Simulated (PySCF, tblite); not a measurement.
# C₅H₉GeNSe: geometry, infrared bands and NMR shifts

What infrared bands and NMR shifts should C₅H₉GeNSe (`C=C(CC#N)[Se][GeH2][CH3]`) show?

Programs: tblite 0.8.0 and PySCF 2.14.0, with density-fitted response routines of our own. Each step states its level of theory. These are calculated values for one molecule in the gas phase, unless marked as measured. Atoms are numbered from 0 throughout.

### Step 1. Starting geometry

17 atoms, charge 0, multiplicity 1; geometry from: force field or distance geometry start.

Bonds of the start (Å): C0–C1 1.33, C1–C2 1.49, C2–C3 1.47, C3–N4 1.14, C1–Se5 1.93, Se5–Ge6 2.36, Ge6–C7 1.95, C0–H8 1.09, C0–H9 1.08, C2–H10 1.11, C2–H11 1.12, Ge6–H12 1.54, Ge6–H13 1.55, C7–H14 1.10, C7–H15 1.11, C7–H16 1.11.

### Step 2. Relaxing the molecule with GFN2-xTB

The job: settings as JSON, then the geometry in Å.

```
{"job": {"kind": "relax", "xc": "GFN2-xTB", "basis": "xTB"}, "charge": 0, "multiplicity": 1}
C     -0.940300     1.724300     0.362700
C     -1.228700     0.431200     0.510200
C     -2.092600    -0.308900    -0.453700
C     -1.421800    -0.444600    -1.757000
N     -0.884000    -0.569800    -2.758900
Se    -0.535300    -0.506400     2.053600
Ge     1.326300    -1.273900     0.818600
C      2.299800     0.232300     0.064700
H     -1.335700     2.278100    -0.482900
H     -0.328500     2.246100     1.086900
H     -2.342800    -1.318700    -0.069100
H     -3.058800     0.243100    -0.598600
H      0.833100    -2.203200    -0.309500
H      2.273400    -2.069500     1.760200
H      3.217800    -0.130200    -0.423100
H      1.655600     0.734100    -0.683000
H      2.555500     0.948000     0.868800
```

The run is started by

```bash
OMP_NUM_THREADS=1 python probes_run.py task.json out
```

This one command runs all jobs of the session in turn.

Log:

```text
step      E/eV     max force
  0    -632.81466    1.067
  1    -632.86748    1.248
  2    -632.87289    2.415
  3    -632.89502    0.727
  4    -632.90534    0.422
  5    -632.91101    0.175
  6    -632.91729    0.194
  7    -632.91974    0.173
  8    -632.92410    0.153
  9    -632.92669    0.133
 10    -632.92926    0.110
 11    -632.93088    0.094
 12    -632.93207    0.073
 13    -632.93299    0.079
 14    -632.93389    0.080
 15    -632.93471    0.073
 16    -632.93543    0.062
 17    -632.93608    0.071
 18    -632.93673    0.082
 19    -632.93741    0.095
 20    -632.93816    0.089
 21    -632.93897    0.092
 22    -632.93974    0.091
 23    -632.94031    0.056
 24    -632.94071    0.052
 25    -632.94111    0.052
 26    -632.94164    0.075
 27    -632.94227    0.075
 28    -632.94292    0.063
 29    -632.94358    0.077
 30    -632.94433    0.080
 31    -632.94528    0.089
 32    -632.94644    0.109
 33    -632.94760    0.101
 34    -632.94858    0.087
 35    -632.94938    0.080
 36    -632.95011    0.062
 37    -632.95093    0.087
 38    -632.95201    0.095
 39    -632.95343    0.156
 40    -632.95489    0.379
 41    -632.95683    0.184
 42    -632.95996    0.142
 43    -632.96462    0.138
 44    -632.96668    0.110
 45    -632.96925    0.206
 46    -632.97077    0.103
 47    -632.97230    0.130
 48    -632.97512    0.321
 49    -632.97752    0.158
 50    -632.98047    0.148
 51    -632.98255    0.166
 52    -632.98464    0.119
 53    -632.98674    0.293
 54    -632.98831    0.112
 55    -632.98967    0.087
 56    -632.99059    0.083
 57    -632.99156    0.090
 58    -632.99262    0.087
 59    -632.99355    0.082
 60    -632.99423    0.073
 61    -632.99478    0.060
 62    -632.99529    0.058
 63    -632.99578    0.053
 64    -632.99620    0.041
 65    -632.99657    0.059
 66    -632.99701    0.084
 67    -632.99767    0.109
 68    -632.99849    0.111
 69    -632.99926    0.083
 70    -632.99986    0.052
 71    -633.00035    0.049
 72    -633.00084    0.049
 73    -633.00137    0.093
 74    -633.00174    0.038
 75    -633.00198    0.037
 76    -633.00211    0.032
 77    -633.00224    0.031
 78    -633.00241    0.044
 79    -633.00259    0.033
 80    -633.00274    0.032
 81    -633.00287    0.029
 82    -633.00301    0.032
 83    -633.00315    0.031
 84    -633.00330    0.025
 85    -633.00343    0.029
 86    -633.00356    0.028
 87    -633.00368    0.031
 88    -633.00382    0.032
 89    -633.00400    0.040
 90    -633.00421    0.049
 91    -633.00440    0.049
 92    -633.00454    0.043
 93    -633.00463    0.058
 94    -633.00470    0.029
 95    -633.00477    0.035
 96    -633.00483    0.019
 97    -633.00490    0.019
 98    -633.00497    0.024
 99    -633.00506    0.031
100    -633.00516    0.029
101    -633.00524    0.018
102    -633.00529    0.014
103    -633.00532    0.014
104    -633.00535    0.018
105    -633.00539    0.026
106    -633.00545    0.036
107    -633.00553    0.045
108    -633.00562    0.048
109    -633.00574    0.049
110    -633.00590    0.043
111    -633.00616    0.047
112    -633.00660    0.068
113    -633.00725    0.072
114    -633.00808    0.065
115    -633.00906    0.074
116    -633.01024    0.075
117    -633.01059    0.268
118    -633.01087    0.282
119    -633.01227    0.082
120    -633.01234    0.079
121    -633.01264    0.049
122    -633.01275    0.027
123    -633.01289    0.043
124    -633.01306    0.033
125    -633.01322    0.033
126    -633.01336    0.055
127    -633.01345    0.033
128    -633.01354    0.031
129    -633.01363    0.023
130    -633.01371    0.018
131    -633.01379    0.019
132    -633.01385    0.016
133    -633.01390    0.020
134    -633.01393    0.021
135    -633.01395    0.017
136    -633.01396    0.010
137    -633.01398    0.009
```

Along the way: (not every step is listed)

```tsv
step	energy from step 0 (eV)	largest force (eV/Å)
0	0.0000	1.0672
1	-0.0528	1.2479
2	-0.0582	2.4148
3	-0.0804	0.7267
4	-0.0907	0.4223
5	-0.0964	0.1746
6	-0.1026	0.1945
7	-0.1051	0.1733
8	-0.1094	0.1530
20	-0.1235	0.0893
32	-0.1318	0.1087
44	-0.1520	0.1099
56	-0.1759	0.0828
68	-0.1838	0.1111
80	-0.1881	0.0324
92	-0.1899	0.0435
104	-0.1907	0.0177
116	-0.1956	0.0755
128	-0.1989	0.0305
132	-0.1992	0.0158
133	-0.1992	0.0198
134	-0.1993	0.0206
135	-0.1993	0.0173
136	-0.1993	0.0103
137	-0.1993	0.0094
```

Distances of close pairs at the start and the end, largest changes first:

```tsv
bond	before (Å)	after (Å)	change (Å)
Ge6–H13	1.555	1.517	-0.037
Ge6–H12	1.543	1.506	-0.037
C2–C3	1.472	1.438	-0.035
C2–H11	1.122	1.093	-0.029
Ge6–C7	1.945	1.971	+0.026
C7–H15	1.107	1.085	-0.022
C7–H16	1.106	1.087	-0.019
C1–C2	1.491	1.510	+0.019
```

The final coordinates are the input of the step that follows.

### Step 3. Infrared spectrum with GFN2-xTB

The job: settings as JSON, then the geometry in Å.

```
{"job": {"kind": "ir", "xc": "GFN2-xTB", "basis": "xTB"}, "charge": 0, "multiplicity": 1}
C     -1.150555     1.808470     0.709646
C     -1.322023     0.510160     0.537272
C     -2.084459    -0.081500    -0.623604
C     -1.130627    -0.772615    -1.447713
N     -0.296089    -1.297724    -2.028083
Se    -0.599814    -0.778376     1.804728
Ge     1.403505    -1.353711     0.688063
C      2.192713     0.205637    -0.224239
H     -1.556327     2.534609     0.021730
H     -0.606121     2.194102     1.554818
H     -2.824876    -0.800750    -0.259995
H     -2.585421     0.698053    -1.203813
H      1.210400    -2.563358    -0.188016
H      2.291426    -1.793286     1.836952
H      3.180124    -0.052871    -0.592151
H      1.582877     0.518612    -1.065780
H      2.288270     1.036577     0.470275
```

Log:

```text
mode    cm-1     km/mol
  1      35.5      4.81
  2      56.8      3.83
  3      77.5      0.53
  4      86.8      1.11
  5     100.1      1.75
  6     108.4      7.74
  7     143.9      2.97
  8     241.5     16.44
  9     266.4      5.07
 10     314.8      1.79
 11     373.4      3.70
 12     398.5      5.74
 13     427.7     28.24
 14     498.1      1.42
 15     549.7     16.95
 16     574.3     63.56
 17     577.5      4.33
 18     629.6    207.35
 19     687.8      3.79
 20     787.0    334.28
 21     814.0     92.25
 22     841.4    170.76
 23     890.1     31.17
 24     902.9      5.98
 25     925.4      5.87
 26     999.5      3.94
 27    1073.5     16.38
 28    1135.3     33.60
 29    1237.4     16.64
 30    1312.4      4.65
 31    1386.6      4.73
 32    1402.2     12.48
 33    1445.0      0.33
 34    1452.5      0.74
 35    1674.3     30.20
 36    1873.6    270.42
 37    1954.8    411.95
 38    2397.5    151.64
 39    2948.8      5.87
 40    2960.2     11.19
 41    3011.2     16.87
 42    3034.6     10.64
 43    3036.0     19.99
 44    3073.8     19.62
 45    3121.5     19.30
```

Which atoms move in the most intense modes:

```tsv
cm⁻¹	km/mol	atoms
574	63.6	C7 29 %, C1 18 %, C3 18 %
630	207.3	H13 54 %, H12 23 %
787	334.3	H14 39 %, H16 17 %, C7 14 %
814	92.2	H15 33 %, H16 29 %, C7 16 %, H12 11 %
841	170.8	H13 48 %, H12 39 %
1874	270.4	H13 84 %, H12 15 %
1955	411.9	H12 83 %, H13 15 %
2398	151.6	C3 60 %, N4 39 %
```

### Step 4. Shielding tensors: PBE0/pcSseg-1

Settings changed since step 3:

```diff
@@ -1,2 +1,2 @@
-{"job": {"kind": "ir", "xc": "GFN2-xTB", "basis": "xTB"}, "charge": 0, "multiplicity": 1}
+{"job": {"kind": "nmr", "xc": "PBE0", "basis": "pcSseg-1"}, "charge": 0, "multiplicity": 1}
 C     -1.150555     1.808470     0.709646
```

With the program's defaults for keys left out, this is: GIAO PBE0/pcSseg-1 NMR shielding, non-relativistic, gas phase.

Log:

```text
coarse grid: 68016 points
cycle   1  E = -4727.7660771680  dE = -7.955e-01  |g| = 1.177e+00  |ddm| = 4.113e+00
cycle   2  E = -4727.5901348906  dE =  1.759e-01  |g| = 1.355e+00  |ddm| = 1.422e+00
cycle   3  E = -4727.8207974327  dE = -2.307e-01  |g| = 5.389e-01  |ddm| = 1.160e+00
cycle   4  E = -4727.8803713516  dE = -5.957e-02  |g| = 1.355e-01  |ddm| = 4.006e-01
cycle   5  E = -4727.8833609018  dE = -2.990e-03  |g| = 2.363e-02  |ddm| = 1.098e-01
cycle   6  E = -4727.8834748564  dE = -1.140e-04  |g| = 5.768e-03  |ddm| = 2.896e-02
cycle   7  E = -4727.8834824161  dE = -7.560e-06  |g| = 2.273e-03  |ddm| = 7.541e-03
final grid: 141496 points
cycle   8  E = -4727.8834346153  dE =  1.635e-06  |g| = 3.399e-03  |ddm| = 5.391e-03
cycle   9  E = -4727.8834291761  dE =  5.439e-06  |g| = 5.712e-03  |ddm| = 7.684e-03
cycle  10  E = -4727.8834373699  dE = -8.194e-06  |g| = 5.762e-04  |ddm| = 4.966e-03
cycle  11  E = -4727.8834374432  dE = -7.329e-08  |g| = 1.243e-04  |ddm| = 5.487e-04
cycle  12  E = -4727.8834374464  dE = -3.175e-09  |g| = 2.490e-05  |ddm| = 9.035e-05
cycle  13  E = -4727.8834374465  dE = -1.492e-10  |g| = 4.704e-06  |ddm| = 2.805e-05
converged SCF energy = -4727.8834374465

GIAO shielding tensors (ppm)
atom      isotropic    diamagn.    paramagn.     s11        s22        s33       span
  0 C       49.287     253.462    -204.176    -60.853     73.738    134.974    195.827
  1 C       39.357     261.984    -222.627    -67.806     52.616    133.261    201.067
  2 C      152.738     249.477     -96.739    136.430    144.397    177.388     40.959
  3 C       61.747     265.349    -203.602    -51.974    -46.087    283.303    335.277
  4 N      -41.292     339.620    -380.912   -219.567   -187.342    283.032    502.599
  5 Se    1728.576    3000.472   -1271.896   1236.442   1514.573   2434.714   1198.272
  6 Ge    1408.499    2755.455   -1346.956   1288.038   1406.542   1530.917    242.879
  7 C      186.779     252.589     -65.810    179.047    186.222    195.067     16.019
  8 H       25.561      31.308      -5.747     21.522     24.504     30.656      9.134
  9 H       25.616      32.051      -6.434     21.129     23.712     32.008     10.879
 10 H       28.288      28.049       0.239     24.851     26.681     33.330      8.480
 11 H       28.523      29.216      -0.693     24.047     26.514     35.008     10.962
 12 H       26.009      29.955      -3.945     18.964     21.506     37.558     18.594
 13 H       26.931      28.957      -2.026     19.736     21.730     39.326     19.590
 14 H       31.039      29.072       1.967     25.685     26.987     40.446     14.761
 15 H       30.448      34.176      -3.728     24.642     29.801     36.901     12.260
 16 H       31.102      31.789      -0.687     26.025     28.817     38.463     12.438
```

Wall time 96 s (1 thread of Intel Xeon at 2.70GHz, shared host); peak memory 1.1 GiB.

Shifts follow as δ = σ(reference) − σ, with reference shieldings (ppm) from runs at the same level and on the same kind of geometry: ¹H TMS 31.72, ¹³C TMS 186.9, ¹⁵N NH3 267.7, ⁷⁷Se Me2Se 1758, ⁷³Ge GeMe4 1331. The references are single molecules in the gas phase, so shifts against H2O, NH3, PH3, H3PO4 or CFCl3 are not on the usual liquid scales and can be off by tens of ppm. Atoms listed in one row are averaged.

```tsv
atoms	environment	σ (ppm)	δ (ppm)
C1	fully substituted alkene carbon	39.4	147.6
C0	terminal =CH2 carbon	49.3	137.6
C3	nitrile carbon	61.7	125.2
C2	allylic sp3 CH2	152.7	34.2
C7	methyl carbon bonded to Ge	186.8	0.1
H8	hydrogen on a terminal =CH2 carbon	25.56	6.16
H9	hydrogen on a terminal =CH2 carbon	25.62	6.10
H12, H13	hydrogen on a germanium bonded to C, Se	26.47	5.25
H10, H11	hydrogen on an allylic sp3 CH2	28.41	3.31
H14, H15, H16	hydrogen on a methyl carbon bonded to Ge	30.86	0.85
N4	nitrile nitrogen	-41.3	309.0
Se5	selenium bonded to C, Ge	1729	30
Ge6	germanium bonded to C, Se, 2 H	1408	-78
```

Charges from the same density, by scheme (e):

```tsv
atoms	Mulliken	IAO	Hirshfeld	ESP fit
C0	0.01	-0.30	-0.09	-0.39
C1	-0.50	-0.10	-0.01	0.20
C2	-0.02	-0.30	-0.05	-0.35
C3	0.08	0.15	0.09	0.35
N4	-0.27	-0.25	-0.20	-0.43
Se5	-0.22	-0.09	-0.05	-0.26
Ge6	0.36	0.54	0.30	0.42
C7	-0.53	-0.67	-0.20	-0.70
```

Mayer bond orders: C0–C1 1.94, C1–C2 0.97, C2–C3 0.99, C3–N4 2.97, C1–Se5 1.05, Se5–Ge6 0.87, Ge6–C7 1.00.

### Step 5. Summary of results

```
                                                              quantity                               value
                             strongest single infrared mode (GFN2-xTB)               1955 cm⁻¹, 412 km/mol
                                          zero-point energy (GFN2-xTB)                       74.1 kcal/mol
                                ¹³C shifts against TMS (PBE0/pcSseg-1)  147.6, 137.6, 125.2, 34.2, 0.1 ppm
¹H shifts against TMS (PBE0/pcSseg-1, means over atoms taken as alike)    6.16, 6.10, 5.25, 3.31, 0.85 ppm
                                ¹⁵N shifts against NH3 (PBE0/pcSseg-1)                           309.0 ppm
                             ⁷⁷Se shifts against Me2Se (PBE0/pcSseg-1)                              30 ppm
                             ⁷³Ge shifts against GeMe4 (PBE0/pcSseg-1)                             -78 ppm
```

The optimisation took 137 steps and gained 0.199 eV; among the close pairs (by a distance rule), Ge6–H13 changed most, from 1.555 to 1.517 Å. No mode is imaginary among the 45: a minimum at this level. The strongest single mode, at 1955 cm⁻¹, moves mainly H12. GFN2-xTB is a fitted tight-binding method: band positions and strengths are rough. Its intensities can rank the bands wrongly. C1 (fully substituted alkene carbon) lies farthest downfield among carbon, at 147.6 ppm; an sp2 carbon of a C=C bond. At PBE0/pcSseg-1: The largest span, 1198 ppm, is at Se5, where the paramagnetic term is -1272 ppm. Spin-orbit coupling is left out, which matters for shieldings and couplings at and beside the heavy atoms.
